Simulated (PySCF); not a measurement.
# C₅H₁₂Si₂: a tour of settings, part 2 of 2

PySCF 2.14.0. Atoms count from 0. The steps go on from the part before.

## 5. Indirect couplings: PBE0/IGLO-II in benzene

Job settings and geometry (Å):

```
{"job": {"kind": "j", "xc": "PBE0", "basis": "IGLO-II", "solvent": "benzene", "scf": {"conv": 1e-07, "aux": "def2-qzvpp-jkfit"}}, "charge": 0, "multiplicity": 1}
C      2.851555    -0.201962     1.042787
C      2.234733    -0.273168    -0.122023
C      0.935379    -0.968735    -0.359499
C     -0.150637     0.038931    -0.741776
Si    -0.719804     1.265880     0.628916
C     -2.518268     0.705419     0.255981
Si    -1.937419    -0.641429    -0.977522
H      3.778199     0.332454     1.169213
H      2.458085    -0.686203     1.921697
H      2.653768     0.223686    -0.988676
H      0.636860    -1.512707     0.538786
H      1.058839    -1.695721    -1.169764
H      0.191781     0.571337    -1.633208
H     -0.430517     2.678759     0.371520
H     -0.266058     0.909311     1.973586
H     -3.130161     1.479348    -0.199721
H     -3.077061     0.337437     1.111855
H     -2.473153    -0.539704    -2.337877
H     -2.105926    -2.013682    -0.491736
```

Level: PBE0/IGLO-II indirect spin-spin coupling, non-relativistic, IEF-PCM benzene.

Log:

```text
final grid: 144360 points
cycle   1  E = -776.1702834088  dE =  5.335e-01  |g| = 5.453e-01  |ddm| = 3.283e+00
cycle   2  E = -776.1327503576  dE =  3.753e-02  |g| = 6.397e-01  |ddm| = 8.993e-01
cycle   3  E = -776.2401248085  dE = -1.074e-01  |g| = 7.453e-02  |ddm| = 5.583e-01
cycle   4  E = -776.2412008219  dE = -1.076e-03  |g| = 3.689e-02  |ddm| = 8.516e-02
cycle   5  E = -776.2415291362  dE = -3.283e-04  |g| = 9.544e-03  |ddm| = 3.118e-02
cycle   6  E = -776.2415485221  dE = -1.939e-05  |g| = 3.233e-03  |ddm| = 8.145e-03
cycle   7  E = -776.2415511384  dE = -2.616e-06  |g| = 4.729e-04  |ddm| = 2.713e-03
cycle   8  E = -776.2415511852  dE = -4.675e-08  |g| = 1.769e-04  |ddm| = 5.497e-04
converged SCF energy = -776.2415511852

Indirect spin-spin couplings (Hz)
  i      j    bonds     total        FC       PSO       DSO        SD
  0 C    1 C    1     72.466    81.558    -9.246     0.154         -
  0 C    2 C    2      0.421     0.792    -0.338    -0.033         -
  0 C    3 C    3      3.506     3.386     0.145    -0.025         -
  0 C    4 Si   4      0.347     0.345     0.008    -0.009     0.002
  0 C    5 C    5      0.212     0.233     0.019    -0.039         -
  0 C    6 Si   4     -0.483    -0.558    -0.010     0.033     0.052
  0 C    7 H    1    145.404   144.534     0.254     0.616         -
  0 C    8 H    1    143.175   142.306     0.201     0.668         -
  0 C    9 H    2     -0.221     1.477    -1.186    -0.512         -
  0 C   10 H    3      6.273     6.593    -0.390     0.069         -
  0 C   11 H    3      6.239     6.365     0.260    -0.386         -
  0 C   14 H    5      0.490     0.446    -0.163     0.207         -
  1 C    2 C    1     40.203    41.404    -1.435     0.234         -
  1 C    3 C    2     -3.202    -2.942    -0.326     0.066         -
  1 C    4 Si   3     -2.715    -2.721     0.004    -0.023     0.025
  1 C    5 C    4      0.151     0.123     0.072    -0.044         -
  1 C    6 Si   3    -10.501   -10.349    -0.101     0.029    -0.079
  1 C    7 H    2     -2.545    -0.751    -1.278    -0.516         -
  1 C    8 H    2     -3.203    -1.302    -1.424    -0.477         -
  1 C    9 H    1    141.661   140.916    -0.166     0.911         -
  1 C   10 H    2     -4.673    -4.330    -0.284    -0.060         -
  1 C   11 H    2     -7.311    -7.210    -0.047    -0.053         -
  1 C   12 H    3      3.928     3.926    -0.206     0.208         -
  1 C   17 H    4      0.604     0.630     0.161    -0.186         -
  1 C   18 H    4     -0.299    -0.282     0.120    -0.137         -
  2 C    3 C    1     26.983    26.923    -0.208     0.269         -
  2 C    4 Si   2      3.298     3.107     0.165    -0.016     0.042
  2 C    5 C    3      4.080     4.109     0.007    -0.037         -
  2 C    6 Si   2      2.426     2.267     0.133    -0.017     0.042
  2 C    7 H    3     11.901    12.006     0.340    -0.445         -
  2 C    8 H    3      7.816     7.955    -0.189     0.051         -
  2 C    9 H    2      3.383     3.553    -0.008    -0.162         -
  2 C   10 H    1    120.395   118.893     0.452     1.050         -
  2 C   11 H    1    120.479   118.912     0.583     0.984         -
  2 C   12 H    2     -6.376    -6.521     0.088     0.057         -
  2 C   13 H    3      1.374     1.444     0.169    -0.239         -
  2 C   14 H    3      2.773     2.743    -0.090     0.119         -
  2 C   15 H    4     -0.931    -0.875     0.248    -0.304         -
  2 C   16 H    4      1.556     1.603     0.125    -0.172         -
  2 C   17 H    3      1.277     1.338     0.152    -0.213         -
  2 C   18 H    3      3.258     3.198    -0.081     0.141         -
  3 C    4 Si   1    -40.282   -39.077     0.409    -0.126    -1.488
  3 C    5 C    2     12.651    12.722    -0.121     0.050         -
  3 C    6 Si   1    -36.217   -34.975     0.369    -0.123    -1.488
  3 C    7 H    4     -1.999    -2.021     0.228    -0.207         -
  3 C    8 H    4     -2.001    -2.003     0.063    -0.061         -
  3 C    9 H    3      2.960     2.910    -0.068     0.118         -
  3 C   10 H    2     -1.961    -2.023    -0.028     0.089         -
  3 C   11 H    2     -5.691    -5.815     0.081     0.043         -
  3 C   12 H    1    114.097   112.010     0.900     1.188         -
  3 C   13 H    2      3.123     3.140     0.136    -0.153         -
  3 C   14 H    2      1.879     1.855     0.155    -0.131         -
  3 C   15 H    3      2.120     2.204     0.100    -0.184         -
  3 C   16 H    3      5.298     5.418     0.150    -0.270         -
  3 C   17 H    2      3.237     3.253     0.143    -0.159         -
  3 C   18 H    2      2.532     2.520     0.146    -0.134         -
  4 Si   5 C    1    -34.731   -33.720     0.466    -0.101    -1.376
  4 Si   6 Si   2    -14.191   -14.143    -0.229     0.008     0.172
  4 Si  10 H    3     -4.049    -4.064     0.053    -0.083     0.045
  4 Si  11 H    3    -16.342   -16.260    -0.256     0.247    -0.073
  4 Si  12 H    2      7.419     7.647    -0.071     0.024    -0.181
  4 Si  13 H    1   -185.596  -186.108     1.001    -0.280    -0.208
  4 Si  14 H    1   -186.487  -186.978     1.014    -0.309    -0.214
  4 Si  15 H    2      7.728     7.969    -0.112     0.091    -0.220
  4 Si  16 H    2      6.708     6.932    -0.102     0.103    -0.226
  4 Si  17 H    3     -6.566    -6.804    -0.055     0.252     0.041
  4 Si  18 H    3     -1.182    -1.416    -0.008     0.193     0.049
  5 C    6 Si   1    -35.603   -34.777     0.598    -0.099    -1.325
  5 C   10 H    4      0.155     0.174     0.010    -0.029         -
  5 C   11 H    4     -0.501    -0.466     0.231    -0.266         -
  5 C   12 H    3      1.257     1.326     0.113    -0.182         -
  5 C   13 H    2      3.149     3.178     0.202    -0.231         -
  5 C   14 H    2      2.822     2.849     0.162    -0.188         -
  5 C   15 H    1    114.486   112.285     1.327     0.874         -
  5 C   16 H    1    116.327   114.180     1.280     0.866         -
  5 C   17 H    2      3.111     3.147     0.206    -0.243         -
  5 C   18 H    2      2.661     2.691     0.181    -0.210         -
  6 Si   7 H    5     -0.299    -0.265    -0.142     0.158    -0.050
  6 Si   8 H    5      0.156     0.145    -0.072     0.075     0.008
  6 Si   9 H    4      0.230     0.339    -0.153     0.128    -0.083
  6 Si  10 H    3     -2.369    -2.400     0.061    -0.075     0.046
  6 Si  11 H    3     -5.446    -5.507     0.078    -0.041     0.024
  6 Si  12 H    2      7.539     7.789    -0.088     0.032    -0.193
  6 Si  13 H    3     -6.435    -6.668    -0.060     0.252     0.041
  6 Si  14 H    3     -1.079    -1.308    -0.010     0.190     0.049
  6 Si  15 H    2      7.806     8.014    -0.093     0.098    -0.213
  6 Si  16 H    2      7.121     7.335    -0.092     0.108    -0.231
  6 Si  17 H    1   -183.610  -184.118     0.978    -0.264    -0.206
  6 Si  18 H    1   -183.359  -183.847     0.972    -0.283    -0.201
  7 H    8 H    2     -3.200    -3.255     3.449    -3.393         -
  7 H    9 H    3     10.105    10.579     0.131    -0.605         -
  7 H   10 H    4     -0.428    -0.243     1.366    -1.550         -
  7 H   11 H    4     -1.946    -1.793     1.432    -1.585         -
  7 H   14 H    6      0.155     0.127     0.179    -0.151         -
  8 H    9 H    3     15.158    15.778     2.602    -3.221         -
  8 H   10 H    4     -0.385    -0.497    -1.685     1.797         -
  8 H   11 H    4     -2.404    -2.264     0.997    -1.136         -
  8 H   14 H    6      0.483     0.249    -1.156     1.390         -
  8 H   17 H    6     -0.152    -0.001     0.638    -0.788         -
  9 H   10 H    3      9.488     9.666     2.499    -2.677         -
  9 H   11 H    3      4.342     4.363     0.277    -0.298         -
 10 H   11 H    2    -12.724   -12.823     1.844    -1.745         -
 10 H   12 H    3     12.938    13.006     2.327    -2.395         -
 10 H   13 H    4     -0.333    -0.033     1.013    -1.313         -
 10 H   17 H    4     -0.350    -0.063     0.978    -1.265         -
 11 H   12 H    3      4.266     4.224    -0.027     0.070         -
 11 H   13 H    4      1.091     1.275     1.154    -1.338         -
 11 H   14 H    4     -0.521    -0.426     1.057    -1.151         -
 11 H   15 H    5     -0.189    -0.019     1.045    -1.215         -
 12 H   13 H    3      3.408     3.391    -0.291     0.309         -
 12 H   14 H    3      3.211     3.582     1.496    -1.868         -
 12 H   15 H    4      2.154     2.289     0.433    -0.567         -
 12 H   16 H    4     -2.059    -1.782     1.545    -1.822         -
 12 H   17 H    3      3.621     3.600    -0.264     0.286         -
 12 H   18 H    3      3.026     3.387     1.496    -1.857         -
 13 H   14 H    2      8.609     9.168     1.289    -1.848         -
 13 H   15 H    3      4.218     4.243    -0.075     0.050         -
 13 H   16 H    3      2.014     2.347     1.347    -1.680         -
 13 H   17 H    4      2.028     2.260     0.667    -0.899         -
 14 H   15 H    3      3.586     3.947     1.493    -1.854         -
 14 H   16 H    3      4.377     4.389    -0.142     0.130         -
 14 H   18 H    4      0.636     0.777     0.312    -0.453         -
 15 H   16 H    2    -18.554   -18.904     2.290    -1.941         -
 15 H   17 H    3      4.168     4.200    -0.047     0.015         -
 15 H   18 H    3      3.595     3.963     1.539    -1.907         -
 16 H   17 H    3      2.035     2.372     1.370    -1.706         -
 16 H   18 H    3      4.271     4.295    -0.085     0.061         -
 17 H   18 H    2      9.146     9.705     1.349    -1.908         -
```

Run time: 2.1 min. Hardware: 1 thread of Arm Neoverse N1, shared host; peak memory 1.1 GiB.

Couplings of 1 Hz or more over one to four bonds, nine at most for each number, with means over like pairs (isotopes 13C, 1H, 29Si):

```tsv
pair	bonds	J (Hz)	Fermi contact (Hz)	dihedral (°)
Si4–H14	1	-184.9	-185.4	–
Si4–H13	1	-184.6	-185.1	–
C0–H7	1	145.4	144.5	–
C0–H8	1	143.2	142.3	–
C1–H9	1	141.7	140.9	–
C2–H10	1	120.4	118.9	–
C5–H16	1	116.3	114.2	–
C5–H15	1	114.5	112.3	–
C3–H12	1	114.1	112.0	–
H15–H16	2	-18.6	-18.9	–
Si4–Si6	2	-14.2	-14.1	–
H10–H11	2	-12.7	-12.8	–
C3–C5	2	12.7	12.7	–
H13–H14	2	8.9	9.4	–
Si4–H15	2	7.8	8.0	–
Si4–H12	2	7.5	7.7	–
Si4–H16	2	6.9	7.1	–
C2–H12	2	-6.4	-6.5	–
H8–H9	3	15.2	15.8	-180
C2–H7	3	11.9	12.0	-179
H7–H9	3	10.1	10.6	-1
Si4–H11	3	-9.4	-9.3	–
H10–H12	3	8.6	8.6	–
C2–H8	3	7.8	8.0	2
H9–H10	3	6.9	7.0	–
C1–Si4	3	-6.6	-6.5	–
Si4–H17	3	-6.5	-6.7	–
H12–H15	4	2.2	2.3	–
H12–H16	4	-2.1	-1.8	–
H13–H17	4	2.0	2.3	–
C3–H8	4	-2.0	-2.0	–
C3–H7	4	-2.0	-2.0	–
C2–H16	4	1.6	1.6	–
H8–H10	4	-1.4	-1.4	–
H7–H10	4	-1.2	-1.0	–
```

Means hide unlike values in this fixed geometry: Si4–H11 from -16.3 to -2.4 Hz; H10–H12 from 4.3 to 12.9 Hz; H9–H10 from 4.3 to 9.5 Hz. They hold only if the pairs exchange fast.

The spin-dipole term was solved for some atoms only; pairs without it lack that part.

Shifts (PBE0/pcSseg-1, unscaled) and these couplings together give the proton spectrum at 400 MHz below.

1H NMR δ 5.92 (ddt, J = 15.2, 10.1, 6.9 Hz, 1H), 5.31 (ddt, J = 15.2, 3.2, 1.4 Hz, 1H), 5.17 (ddt, J = 10.1, 3.2, 1.2 Hz, 1H), 4.83 (m, 2H), 4.63 (m, 2H), 2.32 (tt, J = 7.0, 1.3 Hz, 2H), 1.43 (t of quint of t, J = 7.2, 3.3, 2.1 Hz, 1H), 0.48 (m, 1H), 0.42 (m, 1H). The letters are first-order; like nuclei with unlike couplings give more lines.

## 6. TDDFT and polarisability: wB97X-D/pcX-1

Job settings and geometry (Å):

```
{"job": {"kind": "uv", "xc": "wB97X-D", "basis": "pcX-1", "nstates": 1, "ntriplets": 5, "tda": true, "scf": {"max_cycle": 59}}, "charge": 0, "multiplicity": 1}
C      2.766008    -0.195903     1.011503
C      2.466850    -0.230438     0.446571
C      0.907318    -0.939673    -0.348714
C     -0.146118     0.037763    -0.719523
Si    -0.698210     1.227904     0.610049
C     -2.442720     0.684256     0.248302
Si    -1.879296    -0.622186    -0.948196
H      3.664853     0.322480     1.134137
H      2.384342    -0.665617     1.864046
H      2.574155     0.216975    -0.959016
H      0.617754    -1.467326     0.522622
H      1.027074    -1.644849    -1.134671
H      0.186028     0.554197    -1.584212
H     -0.417601     2.598396     0.360374
H     -0.258076     0.882032     1.914378
H     -3.036256     1.434968    -0.193729
H     -2.984749     0.327314     1.078499
H     -2.398958    -0.523513    -2.267741
H     -2.042748    -1.953272    -0.476984
```

Method: wB97X-D/pcX-1.

Log:

```text
KeyError: 'Element h (Z=1) not found in basis pcX-1 version 1'
```

It took 0.03 s on 1 thread of Arm Neoverse N1, shared host.

**What went wrong.** The basis pcX-1 has no functions for an element of the molecule, so the input was refused before any integral. Besides, a bond was squeezed and the coordinates were scaled in this input. Cure: choose a basis that covers all elements, and undo the other change.

## 7. What came out

This closing draws on all 2 parts.

| quantity | value |
| --- | --- |
| 13C shifts against TMS (PBE0/pcSseg-1) | 149.9, 120.0, 40.0, 18.8, -10.4 ppm |
| 1H shifts against TMS (PBE0/pcSseg-1, means over atoms taken as alike) | 5.92, 5.31, 5.17, 4.83, 4.63, 2.32, 1.43, 0.48, 0.42 ppm |
| 29Si shifts against TMS (PBE0/pcSseg-1, means over atoms taken as alike) | -30.5 ppm |
| lowest singlet (PBE0/def2-SVPD) | 6.09 eV (204 nm), f = 0.024 |
| brightest single state of those computed | state 2, 6.31 eV, f = 0.044 |
| lowest triplet | 4.45 eV |
| largest coupling of the table (PBE0/IGLO-II) | 1J(Si,H) Si4–H14, -184.9 Hz (mean over like pairs) |
| property runs in this session | 5, of which 2 failed and 0 gave unsound results |

In words: Single values in the summary come from the first sound run of each kind (PBE0/pcSseg-1; PBE0/def2-SVPD; PBE0/IGLO-II), which need not be the best level. C1 (alkene CH) lies farthest downfield among carbon, at 149.9 ppm; the olefinic region. H9 (hydrogen on an alkene CH) lies farthest downfield among hydrogen, at 5.92 ppm; attached to an sp2 carbon and in the plane of the double bond. At PBE0/pcSseg-1: Shielding is most anisotropic at C1 (span 238 ppm, paramagnetic term -220 ppm). The lowest singlet, at 6.09 eV, is HOMO−1→LUMO 0.76, HOMO→LUMO 0.18 and is weak; of the 6 states computed, the strongest absorption comes from state 2 at 6.31 eV (the last state computed absorbs too, and its partners may lie past the list). The lowest triplet lies 1.64 eV below the lowest singlet (triplets in Tamm-Dancoff, singlets in full TDDFT). In the run at PBE0/IGLO-II, the largest coupling of the table is Si4–H14 (mean over like pairs), -184.9 Hz, of which the Fermi-contact term gives -185.4 Hz. Couplings across rotatable bonds belong to this one conformer; where others are populated, the observed values are averages, and the simulated multiplets take (2 J gauche + J anti)/3 across rotating chain bonds.
